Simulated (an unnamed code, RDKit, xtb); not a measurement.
# C3H13NSi2: which of the isomers drawn lies lowest?, part 2 of 2

Which of a sample of isomers of C3H13NSi2 is the most stable in the gas at 298.15 K, and what are its properties? The sample is small against all isomers, and the most stable one of this formula need not be in it.

xtb, the unnamed code and PySCF; isolated molecules. Earlier steps stand in the parts before.

## Step 7: Vibrations and thermal terms

The lowest few in one piece go on as finalists (c851a drops out). In this search the thermal terms come from GFN2-xTB at its own nearest minimum. The first, c969c:

start.xyz reads:

```xyz
19
c969c
C      0.452742    -0.120435    -2.345634
C      0.640125     3.014213    -0.580423
C      0.882538    -0.198663     2.349249
N      0.960181     1.710979     0.013742
Si     1.666630     0.518730    -1.054753
Si     0.376789     1.467416     1.647527
H      0.942223    -0.836608    -3.026499
H      0.055050     0.706797    -2.955935
H     -0.399736    -0.628275    -1.866134
H      2.165082    -0.616834    -0.230418
H      2.817643     1.155995    -1.767708
H      0.742351     3.825756     0.161636
H     -0.390011     3.063415    -0.982649
H      1.330394     3.252827    -1.407933
H     -1.117901     1.585341     1.690721
H      0.907575     2.571479     2.508323
H      0.510631    -0.277098     3.384084
H      0.456892    -1.034814     1.773141
H      1.976799    -0.316345     2.368397
```

Command:

```
$ xtb start.xyz --gfn 2 --ohess tight
```

The program printed, shortened:

```text
* xtb version 6.7.1
[...]
          :  # basis functions                  49          :
[...]
          :  # electrons                        38          :
[...]
          :  Hamiltonian                  GFN2-xTB          :
[...]
          :  net charge                          0          :
          :  unpaired electrons                  0          :
[...]
   *** convergence criteria satisfied after 13 iterations ***
[...]
   *** GEOMETRY OPTIMIZATION CONVERGED AFTER 22 ITERATIONS ***
[...]
   *** convergence criteria satisfied after 3 iterations ***
[...]
         ::                     SUMMARY                     ::
         :::::::::::::::::::::::::::::::::::::::::::::::::::::
         :: total energy             -19.465733992504 Eh    ::
         :: gradient norm              0.000077390361 Eh/a0 ::
         :: HOMO-LUMO gap              4.956289608693 eV    ::
         ::.................................................::
         :: SCC energy               -19.720563528658 Eh    ::
         :: -> isotropic ES            0.040864085619 Eh    ::
         :: -> anisotropic ES          0.009265422481 Eh    ::
         :: -> anisotropic XC          0.007358499572 Eh    ::
         :: -> dispersion             -0.013998625525 Eh    ::
         :: repulsion energy           0.254829536154 Eh    ::
         :: add. restraining           0.000000000000 Eh    ::
         :: total charge              -0.000000000000 e     ::
         :::::::::::::::::::::::::::::::::::::::::::::::::::::
[...]
        19        2.0000           -0.3569457              -9.7130 (HOMO)
        20                         -0.1748056              -4.7567 (LUMO)
[...]
molecular dipole:
                 x           y           z       tot (Debye)
 q only:        0.018       0.036      -0.065
   full:       -0.185      -0.069      -0.251       0.812
molecular quadrupole (traceless):
[...]
          | TOTAL ENERGY              -19.465733992510 Eh   |
          | TOTAL ENTHALPY            -19.304082029616 Eh   |
          | TOTAL FREE ENERGY         -19.352606709111 Eh   |
          | GRADIENT NORM               0.000077392166 Eh/α |
[...]
```

## Step 8: Zero-point energy and free-energy terms

As xtb prints them, at 298.15 K, with its own treatment of low modes:

```
label              SMILES     spin  lowest mode (cm⁻¹)  zero-point (kcal/mol)  G − E (kcal/mol)
c969c  C[SiH2]N(C)[SiH2]C  singlet                  14                   93.8              71.0
c962a    CCC[SiH2]N[SiH3]  singlet                 22i                   93.4              71.4
c702d  CC(C)[SiH2]N[SiH3]  singlet                  35                   93.3              70.8
c698c  CCN([SiH3])[SiH2]C  singlet                  31                   93.3              71.1
```

c962a keeps an imaginary mode, a small one that points to a nearly free motion; the harmonic terms are rough for it.

## Step 9: The final energy

Each finalist gets a single point at CCSD(T)/def2-SVP + MP2/def2-TZVPP - MP2/def2-SVP.

c969c, CCSD(T)/def2-SVP:

input.yaml reads:

```yaml
crystal:
  periodic: [false, false, false]
  atoms:
    - {symbol: C, position_ang: [0.452742, -0.120435, -2.345634]}
    - {symbol: C, position_ang: [0.640125, 3.014213, -0.580423]}
    - {symbol: C, position_ang: [0.882538, -0.198663, 2.349249]}
    - {symbol: "N", position_ang: [0.960181, 1.710979, 0.013742]}
    - {symbol: Si, position_ang: [1.666630, 0.518730, -1.054753]}
    - {symbol: Si, position_ang: [0.376789, 1.467416, 1.647527]}
    - {symbol: H, position_ang: [0.942223, -0.836608, -3.026499]}
    - {symbol: H, position_ang: [0.055050, 0.706797, -2.955935]}
    - {symbol: H, position_ang: [-0.399736, -0.628275, -1.866134]}
    - {symbol: H, position_ang: [2.165082, -0.616834, -0.230418]}
    - {symbol: H, position_ang: [2.817643, 1.155995, -1.767708]}
    - {symbol: H, position_ang: [0.742351, 3.825756, 0.161636]}
    - {symbol: H, position_ang: [-0.390011, 3.063415, -0.982649]}
    - {symbol: H, position_ang: [1.330394, 3.252827, -1.407933]}
    - {symbol: H, position_ang: [-1.117901, 1.585341, 1.690721]}
    - {symbol: H, position_ang: [0.907575, 2.571479, 2.508323]}
    - {symbol: H, position_ang: [0.510631, -0.277098, 3.384084]}
    - {symbol: H, position_ang: [0.456892, -1.034814, 1.773141]}
    - {symbol: H, position_ang: [1.976799, -0.316345, 2.368397]}
basis:
  gaussian:
    orbitals: def2-SVP
correlation:
  method: ccsd_t
  frozen_orbitals: {"N": 1, C: 1, Si: 5, H: 0}
```

Command:

```
$ dft run input.yaml --threads 4 --pin off --max-ram 7830MiB --events-out events.jsonl --progress --plain --runs-dir runs
```

The program printed, shortened:

```text
Warning: RAYON_NUM_THREADS=4 ignored (pool sized by the plan → 4); use --threads N
Functional definition: HF
  name "HF"
[...]
1588 factors; integrals over basis functions are off by at most 1.3e-3 eV
[...]
mean field -20496.55412001 eV, -753.2344708470 hartree, gradient 1.6e-6 eV, S^2 0.000000; 0 other end points of the search recorded, 0 dependent functions left out
14 core orbitals not correlated: weight in the atoms' cores, before any rotation towards them, 1.000 or more for the frozen orbitals, at most 0.000 for the correlated occupied ones
reference -20496.55412001 eV, -753.2344708470 hartree; 19, 19 occupied and 124, 124 virtual orbitals, 1588 factors
second order -21.98873114 eV of doubles, -0.00000000 eV of singles
cycle   1  -23.60121477 eV  change    -1.6e0 eV  update   1.1e-1
[...]
cycle   8  -24.40311780 eV  change   -8.6e-6 eV  update   4.2e-5
perturbative correction -0.69178045 eV, -0.0254224625 hartree
Total energy: -20521.64901825 eV, -754.1566913475 hartree
```

Wall time 32 s (4 threads of Arm Neoverse V1, shared host); peak memory 1.5 GiB.

## Step 10: c969c at MP2/def2-TZVPP

input.yaml, as its differences from that of step 9:

```diff
@@ -1 +1,4 @@
+basis:
+  gaussian:
+    orbitals: def2-TZVPP
 crystal:
@@ -6,3 +9,3 @@
     - {symbol: C, position_ang: [0.882538, -0.198663, 2.349249]}
-    - {symbol: "N", position_ang: [0.960181, 1.710979, 0.013742]}
+    - {symbol: N, position_ang: [0.960181, 1.710979, 0.013742]}
     - {symbol: Si, position_ang: [1.666630, 0.518730, -1.054753]}
@@ -22,7 +25,4 @@
     - {symbol: H, position_ang: [1.976799, -0.316345, 2.368397]}
-basis:
-  gaussian:
-    orbitals: def2-SVP
 correlation:
-  method: ccsd_t
+  method: mp2
   frozen_orbitals: {"N": 1, C: 1, Si: 5, H: 0}
```

Command:

```
$ dft run input.yaml --threads 4 --pin off --max-ram 7830MiB --events-out events.jsonl --progress --plain --runs-dir runs
```

The program printed:

```text
Warning: RAYON_NUM_THREADS=4 ignored (pool sized by the plan → 4); use --threads N
[... 2 set-up lines as earlier in the session ...]
  exchange = exact_x
  correlation = 0
2215 factors; integrals over basis functions are off by at most 1.2e-3 eV
mean field evaluation 1: about -20501.5765 eV, gradient 4.6e1 eV
mean field evaluation 2: about -20501.8962 eV, gradient 4.6e1 eV
mean field evaluation 4: about -20507.4604 eV, gradient 5.8e0 eV
mean field evaluation 8: about -20507.5661 eV, gradient 2.6e-1 eV
mean field evaluation 16: about -20507.5665 eV, gradient 2.3e-6 eV
mean field -20507.56650096 eV, -753.6391683824 hartree, gradient 2.3e-6 eV, S^2 0.000000; 0 other end points of the search recorded, 0 dependent functions left out
14 core orbitals not correlated: weight in the atoms' cores, before any rotation towards them, 1.000 or more for the frozen orbitals, at most 0.000 for the correlated occupied ones
reference -20507.56650096 eV, -753.6391683824 hartree; 19, 19 occupied and 357, 357 virtual orbitals, 2215 factors
second order -27.25492972 eV of doubles, -0.00000000 eV of singles
Total energy: -20534.82143068 eV, -754.6407685756 hartree
```

Wall time 11 s (4 threads of Arm Neoverse V1, shared host); peak memory 1.5 GiB.

## Step 11: c962a at CCSD(T)/def2-SVP

input.yaml reads:

```yaml
basis:
  gaussian: {orbitals: def2-SVP}
crystal:
  periodic: [false, false, false]
  atoms:
    - symbol: C
      position_ang: [-0.096766, -1.648933, -1.612237]
    - symbol: C
      position_ang: [-0.889941, -1.090589, -0.430823]
    - symbol: C
      position_ang: [-0.374189, 0.267916, 0.063770]
    - symbol: "N"
      position_ang: [-1.240530, -0.191955, 2.898655]
    - symbol: Si
      position_ang: [-1.285433, 0.947610, 1.567111]
    - symbol: Si
      position_ang: [0.148032, -0.910034, 3.664643]
    - symbol: H
      position_ang: [-0.491304, -2.623353, -1.942821]
    - symbol: H
      position_ang: [-0.130981, -0.962630, -2.474742]
    - symbol: H
      position_ang: [0.964006, -1.789517, -1.345532]
    - symbol: H
      position_ang: [-0.867558, -1.812874, 0.403906]
    - symbol: H
      position_ang: [-1.954229, -0.997678, -0.713023]
    - symbol: H
      position_ang: [0.698562, 0.193582, 0.322685]
    - symbol: H
      position_ang: [-0.430783, 1.022260, -0.743143]
    - symbol: H
      position_ang: [-2.730915, 1.166001, 1.258860]
    - symbol: H
      position_ang: [-0.675231, 2.262895, 1.936004]
    - symbol: H
      position_ang: [-2.148743, -0.438585, 3.284590]
    - symbol: H
      position_ang: [1.353036, -0.342489, 2.994331]
    - symbol: H
      position_ang: [0.214803, -0.605616, 5.126680]
    - symbol: H
      position_ang: [0.175506, -2.398642, 3.523225]
correlation: {method: ccsd_t, frozen_orbitals: {"N": 1, C: 1, Si: 5, H: 0}}
```

Command:

```
$ dft run input.yaml --threads 4 --pin off --max-ram 7830MiB --events-out events.jsonl --progress --plain --runs-dir runs
```

The program printed, shortened:

```text
Warning: RAYON_NUM_THREADS=4 ignored (pool sized by the plan → 4); use --threads N
[... 2 set-up lines as earlier in the session ...]
[...]
1589 factors; integrals over basis functions are off by at most 1.2e-3 eV
[...]
mean field -20496.53093981 eV, -753.2336189904 hartree, gradient 1.5e-6 eV, S^2 0.000000; 0 other end points of the search recorded, 0 dependent functions left out
14 core orbitals not correlated: weight in the atoms' cores, before any rotation towards them, 1.000 or more for the frozen orbitals, at most 0.000 for the correlated occupied ones
reference -20496.53093981 eV, -753.2336189904 hartree; 19, 19 occupied and 124, 124 virtual orbitals, 1589 factors
second order -21.96558463 eV of doubles, -0.00000000 eV of singles
cycle   1  -23.59916319 eV  change    -1.6e0 eV  update   1.0e-1
[...]
cycle   8  -24.39942998 eV  change    9.1e-7 eV  update   2.5e-5
perturbative correction -0.68334483 eV, -0.0251124593 hartree
Total energy: -20521.61371462 eV, -754.1553939629 hartree
```

Run time: 32 s. Hardware: 4 threads of Arm Neoverse V1, shared host; peak memory 1.5 GiB.

## Step 12: Free energies and the winner

Energies in kcal/mol from c969c; G adds the thermal terms to the CCSD(T)/def2-SVP + MP2/def2-TZVPP - MP2/def2-SVP energy. The columns left of the relaxed level are at the tight-binding geometries.

```
label              SMILES     spin  GFN2-xTB  HF/STO-3G  r2SCAN-D4/def2-SVP  B3LYP-D3(BJ)/def2-SVP  HF/def2-SVP  MP2/def2-SVP  CCSD(T)/def2-SVP + MP2/def2-TZVPP - MP2/def2-SVP    G  share at equilibrium     T1
c969c  C[SiH2]N(C)[SiH2]C  singlet       0.0        0.0                 0.0                    0.0          0.0           0.0                                               0.0  0.0                99.4 %  0.010
c962a    CCC[SiH2]N[SiH3]  singlet      -7.5        7.6                 3.4                    2.8          0.5           1.1                                               3.0  3.4                 0.3 %  0.009
c702d  CC(C)[SiH2]N[SiH3]  singlet      -7.3        9.7                 4.8                    3.5          2.3           1.5                                               3.6  3.5                 0.3 %  0.009
c698c  CCN([SiH3])[SiH2]C  singlet      -8.7        9.7                 8.4                    7.1          7.2           6.3                                               8.5  8.6               < 0.1 %  0.010
```

Lowest found: c969c, `C[SiH2]N(C)[SiH2]C`, a singlet. Some bond lengths: C2–N4 1.468 Å, C1–Si5 1.884 Å, N4–Si5 1.750 Å, C3–Si6 1.877 Å, N4–Si6 1.752 Å, C1–H7 1.103 Å, C1–H8 1.102 Å, C1–H9 1.102 Å, Si5–H10 1.489 Å, Si5–H11 1.496 Å, C2–H12 1.104 Å, C2–H13 1.107 Å, C2–H14 1.104 Å, Si6–H15 1.500 Å, Si6–H16 1.497 Å, C3–H17 1.102 Å. Some angles: C2–N4–Si5 116.5°, C2–N4–Si6 115.4°, Si5–N4–Si6 127.5°, C1–Si5–N4 112.9°, C3–Si6–N4 112.5°, N4–C2–H12 111.1°, N4–C2–H13 112.9°, N4–C2–H14 111.0°, C1–Si5–H10 109.7°, C1–Si5–H11 108.3°.

```xyz
19

C     0.4527   -0.1204   -2.3456
C     0.6401    3.0142   -0.5804
C     0.8825   -0.1987    2.3492
N     0.9602    1.7110    0.0137
Si    1.6666    0.5187   -1.0548
Si    0.3768    1.4674    1.6475
H     0.9422   -0.8366   -3.0265
H     0.0551    0.7068   -2.9559
H    -0.3997   -0.6283   -1.8661
H     2.1651   -0.6168   -0.2304
H     2.8176    1.1560   -1.7677
H     0.7424    3.8258    0.1616
H    -0.3900    3.0634   -0.9826
H     1.3304    3.2528   -1.4079
H    -1.1179    1.5853    1.6907
H     0.9076    2.5715    2.5083
H     0.5106   -0.2771    3.3841
H     0.4569   -1.0348    1.7731
H     1.9768   -0.3163    2.3684
```

## Step 13: What came out

This closing draws on all 2 parts.

```
                                 quantity                                                                     value
                   lowest structure found                                               C[SiH2]N(C)[SiH2]C, singlet
                            next finalist                       CCC[SiH2]N[SiH3], singlet, 3.4 kcal/mol higher in G
share at equilibrium, among the finalists                                                                    99.4 %
                                   funnel  52 starts, 51 minima at GFN2-xTB, 18 screening runs, 5 relaxed, 4 ranked
```

What this shows: `C[SiH2]N(C)[SiH2]C` comes out lowest. Among the finalists first place is clear (3.4 kcal/mol); structures outside the list aren't covered. HF/STO-3G, r2SCAN-D4/def2-SVP, B3LYP-D3(BJ)/def2-SVP, HF/def2-SVP and MP2/def2-SVP already put its bonding pattern lowest among the structures in one piece; GFN2-xTB favours the singlet CC(C)N([SiH3])[SiH3] (c851a, not a finalist). 10 minima inside the window were never screened. Lowest found is not proven lowest: the search is finite, and each finalist counts with one conformer. Only 14 drawn patterns were tried, so whole families of isomers are missing, and the result ranks this sample alone.
